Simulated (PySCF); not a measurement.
# GaH3 (SMILES [H][Ga]([H])[H]): CCSDT/LANL2DZ (core potential)

What is the energy change on altering one bond length of GaH3 at CCSDT/LANL2DZ (core potential)? 

The calculation is run with PySCF 2.14.0.

9 further runs of the same task are left out: 9 set aside as unsound or not needed.

### 1 The system as given

GaH3 has 4 atoms, charge 0, and is taken as a singlet. SMILES: `[H][Ga]([H])[H]`. Geometry: a GFN2-xTB relaxation, a rough one for these elements and not checked as a minimum.

Bond lengths: Ga1–H2 1.567 Å, Ga1–H3 1.567 Å, Ga1–H4 1.566 Å. Angles: H2–Ga1–H3 120.0°, H2–Ga1–H4 120.0°, H3–Ga1–H4 120.0°.

### 2 The energy at CCSDT/LANL2DZ (core potential)

Contents of input.py:

```python
# GaH3
from pyscf import gto, cc

mol = gto.M(
    atom='''
Ga    -0.000302     0.000113     0.002419
H      2.959481    -0.055067     0.025266
H     -1.432072     2.590833    -0.035187
H     -1.527107    -2.535880     0.007502
''',
    unit='bohr',
    spin=0,
    verbose=3,
    max_memory=1860,
    basis='lanl2dz',
    charge=0,
    ecp={'Ga': 'lanl2dz'},
)

mf = mol.RHF()
mf.conv_tol = 1e-10
mf.kernel()
if not mf.converged:
    mf = mf.newton().run(mf.mo_coeff, mf.mo_occ)

mycc = cc.CCSDT(mf)
mycc.kernel()
e_tot = mycc.e_tot
print('E(%s) = %.9f' % ('CCSDT', e_tot))
```

On the command line:

```
$ OMP_NUM_THREADS=1 python input.py
```

The program printed:

```text
converged SCF energy = -3.67031302761966
_make_eris_incore_RCCSDT

WARN: A large `blksize` is being used, which may cause large memory consumption
      for storing contraction intermediates. If memory is sufficient, consider using
      `pyscf.cc.rccsdt_highm.RCCSDT` instead.

WARN: A large `blksize_oovv` is being used, which may cause large memory consumption
      for storing contraction intermediates. If memory is sufficient, consider using
      `pyscf.cc.rccsdt_highm.RCCSDT` instead.

WARN: A large `blksize_oooo` is being used, which may cause large memory consumption
      for storing contraction intermediates. If memory is sufficient, consider using
      `pyscf.cc.rccsdt_highm.RCCSDT` instead.

RCCSDT converged
E(RCCSDT) = -3.727911084152459   E_corr = -0.05759805653280348
E_corr(same-spin) = -0.00184057554139857
E_corr(oppo-spin) = -0.0557574809914049
E(CCSDT) = -3.727911084
```

It took 1.1 s on 1 thread of Arm Neoverse V1, shared host; peak memory 0.12 GiB.

### 3 The distorted shape

Contents of input.xyz:

```xyz
4

Ga     1.454137     2.415620    -0.003562
H      3.020387     2.386420     0.008528
H      0.696477     3.786570    -0.023462
H     -0.808110    -1.341930     0.003970
```

Contents of calc.py:

```python
from pyscf import gto, cc

mol = gto.Mole()
mol.atom = 'input.xyz'
mol.charge = 0
mol.ecp = {'Ga': 'lanl2dz'}
mol.max_memory = 1860
mol.basis = 'lanl2dz'
mol.verbose = 4
mol.spin = 0
mol.build()

calc0 = mol.RHF()
calc0.conv_tol = 1e-10
calc0.kernel()
if not calc0.converged:
    calc0 = calc0.newton().run(calc0.mo_coeff, calc0.mo_occ)

mycc = cc.CCSDT(calc0)
mycc.kernel()
energy = mycc.e_tot
print('E(%s) = %.9f' % ('CCSDT', energy))
```

On the command line:

```
$ OMP_NUM_THREADS=1 python calc.py
```

The program printed:

```text
PySCF version 2.14.0

[INPUT] num. atoms = 4
[INPUT] num. electrons = 6
[INPUT] charge = 0
[INPUT] spin (= nelec alpha-beta = 2S) = 0
[INPUT] symmetry False subgroup None
[INPUT] Mole.unit = angstrom
[INPUT] Symbol           X                Y                Z      unit          X                Y                Z       unit  Magmom
[INPUT]  1 Ga     1.454137000000   2.415620000000  -0.003562000000 AA    2.747920677597   4.564860221022  -0.006731204456 Bohr   0.0
[INPUT]  2 H      3.020387000000   2.386420000000   0.008528000000 AA    5.707704220197   4.509680218185   0.016115584390 Bohr   0.0
[INPUT]  3 H      0.696477000000   3.786570000000  -0.023462000000 AA    1.316150782059   7.155580251494  -0.044336754335 Bohr   0.0
[INPUT]  4 H     -0.808110000000  -1.341930000000   0.003970000000 AA   -1.527106578522  -2.535880178338   0.007502212715 Bohr   0.0

nuclear repulsion = 2.78181943762891
number of shells = 10
number of NR pGTOs = 24
number of NR cGTOs = 14
basis = lanl2dz
ecp = {'Ga': 'lanl2dz'}

******** <class 'pyscf.scf.hf.RHF'> ********
method = RHF
initial guess = minao
damping factor = 0
level_shift factor = 0
DIIS = <class 'pyscf.scf.diis.CDIIS'>
diis_start_cycle = 1
diis_space = 8
diis_damp = 0
SCF conv_tol = 1e-10
SCF conv_tol_grad = None
SCF max_cycles = 50
direct_scf = True
direct_scf_tol = 1e-13
Set gradient conv threshold to 1e-05
Initial guess from minao.
init E= 6.89184674779018
  HOMO = -0.173738447445441  LUMO = 0.0209591562769115  gap/eV = 5.29799
cycle= 1 E= -3.28785321187078  delta_E= -10.2  |g|= 0.363  |ddm|= 2.32
  HOMO = -0.174661923570891  LUMO = -0.116918753468273  gap/eV = 1.57127
cycle= 2 E= -3.1718783149802  delta_E= 0.116  |g|= 0.26  |ddm|=  2.1
  HOMO = -0.244896225263565  LUMO = -0.109663149494892  gap/eV = 3.67988
cycle= 3 E= -3.33984503498107  delta_E= -0.168  |g|= 0.241  |ddm|= 1.96
  HOMO = -0.212280766612055  LUMO = -0.10322702818082  gap/eV = 2.96750
cycle= 4 E= -3.39272011669534  delta_E= -0.0529  |g|= 0.171  |ddm|= 0.351
  HOMO = -0.233269939051763  LUMO = -0.0833919369768367  gap/eV = 4.07839
cycle= 5 E= -3.42190134112875  delta_E= -0.0292  |g|= 0.102  |ddm|= 0.257
  HOMO = -0.239871884477635  LUMO = -0.0695088701535247  gap/eV = 4.63581
cycle= 6 E= -3.43349334228585  delta_E= -0.0116  |g|= 0.0257  |ddm|= 0.209
  HOMO = -0.233932051503461  LUMO = -0.0680069577509074  gap/eV = 4.51505
cycle= 7 E= -3.43408214985036  delta_E= -0.000589  |g|= 0.00435  |ddm|= 0.0452
  HOMO = -0.232592033948475  LUMO = -0.0678696877957513  gap/eV = 4.48232
cycle= 8 E= -3.43409940470139  delta_E= -1.73e-05  |g|= 0.000571  |ddm|= 0.00866
  HOMO = -0.23253152725353  LUMO = -0.0677764118651193  gap/eV = 4.48322
cycle= 9 E= -3.43409974518529  delta_E= -3.4e-07  |g|= 6.46e-05  |ddm|= 0.0019
  HOMO = -0.232542872901654  LUMO = -0.0677823669969261  gap/eV = 4.48336
cycle= 10 E= -3.43409974916279  delta_E= -3.98e-09  |g|= 3.52e-06  |ddm|= 0.00014
  HOMO = -0.232540317447731  LUMO = -0.0677835970825108  gap/eV = 4.48326
cycle= 11 E= -3.43409974919061  delta_E= -2.78e-11  |g|= 1.49e-06  |ddm|= 1.62e-05
  HOMO = -0.23254114022973  LUMO = -0.0677833265622729  gap/eV = 4.48329
Extra cycle  E= -3.43409974919412  delta_E= -3.51e-12  |g|= 9.94e-07  |ddm|= 5.44e-06
converged SCF energy = -3.43409974919412

******** <class 'pyscf.cc.rccsdt.RCCSDT'> ********
RCCSDT nocc = 3, nmo = 14
Allocating only the i<=j<=k part of the T3 amplitude in memory
max_cycle = 50
conv_tol = 1e-07
conv_tol_normt = 1e-06
diis with the T3 amplitude
diis_space = 6
diis_start_cycle = 0
diis_start_energy_diff = 1e+09
einsum_backend: numpy
_make_eris_incore_RCCSDT
blksize  3    blksize_oovv  3    blksize_oooo  3    blksize_vvvv  1

WARN: A large `blksize` is being used, which may cause large memory consumption
      for storing contraction intermediates. If memory is sufficient, consider using
      `pyscf.cc.rccsdt_highm.RCCSDT` instead.

WARN: A large `blksize_oovv` is being used, which may cause large memory consumption
      for storing contraction intermediates. If memory is sufficient, consider using
      `pyscf.cc.rccsdt_highm.RCCSDT` instead.

WARN: A large `blksize_oooo` is being used, which may cause large memory consumption
      for storing contraction intermediates. If memory is sufficient, consider using
      `pyscf.cc.rccsdt_highm.RCCSDT` instead.

Approximate memory usage estimate
    T3 memory                 104 KB
    R3 memory                 104 KB
    Symmetrized T3 memory     125 KB
    ERIs memory               300 KB
    T1-ERIs memory            300 KB
    Intermediates memory      300 KB
    Block workspace           562 KB
    T3 einsum buffer          562 KB
Init t2, MP2 energy = -3.537586830392  E_corr(MP2) -0.103487081198
Init E_corr(RCCSDT) = -0.103487081197743
cycle =  1  E_corr(RCCSDT) = -0.137295374030  dE = -3.380829283267e-02  norm(d tamps) = 2.84981139e-01
cycle =  2  E_corr(RCCSDT) = -0.167817545301  dE = -3.052217127072e-02  norm(d tamps) = 1.92149318e-01
cycle =  3  E_corr(RCCSDT) = -0.165998521383  dE =  1.819023918339e-03  norm(d tamps) = 1.32254441e-01
cycle =  4  E_corr(RCCSDT) = -0.177703213238  dE = -1.170469185531e-02  norm(d tamps) = 7.18386730e-02
cycle =  5  E_corr(RCCSDT) = -0.177530772949  dE =  1.724402886639e-04  norm(d tamps) = 7.66262864e-03
cycle =  6  E_corr(RCCSDT) = -0.177962055434  dE = -4.312824843954e-04  norm(d tamps) = 3.64364399e-03
cycle =  7  E_corr(RCCSDT) = -0.178132062725  dE = -1.700072911971e-04  norm(d tamps) = 1.39047811e-03
cycle =  8  E_corr(RCCSDT) = -0.177981715524  dE =  1.503472012236e-04  norm(d tamps) = 7.95148276e-04
cycle =  9  E_corr(RCCSDT) = -0.178002349738  dE = -2.063421438969e-05  norm(d tamps) = 2.58212732e-04
cycle = 10  E_corr(RCCSDT) = -0.178005396250  dE = -3.046512261740e-06  norm(d tamps) = 8.70524905e-05
cycle = 11  E_corr(RCCSDT) = -0.178005435783  dE = -3.953274532731e-08  norm(d tamps) = 4.93223203e-05
cycle = 12  E_corr(RCCSDT) = -0.178006203230  dE = -7.674469547359e-07  norm(d tamps) = 1.44036455e-05
cycle = 13  E_corr(RCCSDT) = -0.178006118372  dE =  8.485860447660e-08  norm(d tamps) = 8.24953053e-06
cycle = 14  E_corr(RCCSDT) = -0.178006139103  dE = -2.073098193112e-08  norm(d tamps) = 5.38501911e-06
cycle = 15  E_corr(RCCSDT) = -0.178006180602  dE = -4.149922450125e-08  norm(d tamps) = 3.33401283e-06
cycle = 16  E_corr(RCCSDT) = -0.178006120643  dE =  5.995877674914e-08  norm(d tamps) = 1.32541762e-06
cycle = 17  E_corr(RCCSDT) = -0.178006129307  dE = -8.663731482228e-09  norm(d tamps) = 5.08518541e-07
RCCSDT converged
E(RCCSDT) = -3.612105878500832   E_corr = -0.1780061293067111
E_corr(same-spin) = -0.00199662518844153
E_corr(oppo-spin) = -0.17600950411827
E(CCSDT) = -3.612105879
```

It took 1.1 s on 1 thread of Arm Neoverse V1, shared host; peak memory 0.12 GiB.

### 4 Outcome

At CCSDT/LANL2DZ (core potential):

| quantity | value |
| --- | --- |
| first shape: total energy | -3.72791 Eh |
| first shape: dipole moment (Hartree–Fock density) | 0.01 D |
| first shape: HOMO energy (Hartree–Fock orbitals) | -11.71 eV |
| first shape: LUMO energy (Hartree–Fock orbitals) | 0.78 eV |
| first shape: HOMO–LUMO gap (Hartree–Fock orbitals) | 12.49 eV |
| first shape: correlation energy | -57.6 mEh |
| first shape: T1 diagnostic | 0.010 |
| distorted shape: total energy | -3.61211 Eh |
| distorted shape: dipole moment (Hartree–Fock density) | 3.78 D |
| distorted shape: HOMO energy (Hartree–Fock orbitals) | -6.33 eV |
| distorted shape: LUMO energy (Hartree–Fock orbitals) | -1.84 eV |
| distorted shape: HOMO–LUMO gap (Hartree–Fock orbitals) | 4.48 eV |
| distorted shape: correlation energy | -178.0 mEh |
| distorted shape: T1 diagnostic | 0.092 |
| energy change with the Ga1–H4 bond stretched from 1.566 to 4.386 Å | 3.151 eV |

In words: With the Ga1–H4 bond stretched from 1.566 to 4.386 Å the energy rises by 3.15 eV (304 kJ/mol). The first shape isn't relaxed at this level, so the change isn't measured from a minimum. Mulliken charges (first shape) of the mean-field density run from -0.19 on H2 to +0.58 on Ga1. The T1 diagnostic (distorted shape) of 0.092 is above the customary mark for such species, so a single reference may not serve.
